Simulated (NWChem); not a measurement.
|  | SMILES | formula | geometry optimised at |
|---|---|---|---|
| A | C=C(C)F | C3H5F | PBE-D3(BJ)/def2-SVP |
| B | [Cl][Rb] | RbCl | PBE0/def2-SVP |
| C | [NH2][Ga]([CH3])[CH3] | C2H8GaN | PBE0/def2-SVP |
| D | O1CO[Si]1(Cl)Cl | CH2Cl2O2Si | PBE0/def2-SVP |

Rank by lowest singlet excitation energy, lowest first, as NWChem gives it at B3LYP/def2-SVP, full TDDFT; def2 core potentials past Kr. Flexible species stand in one conformer each, which need not be the lowest.

B (3.02 eV), C (6.17 eV), D (7.25 eV), A (7.56 eV)
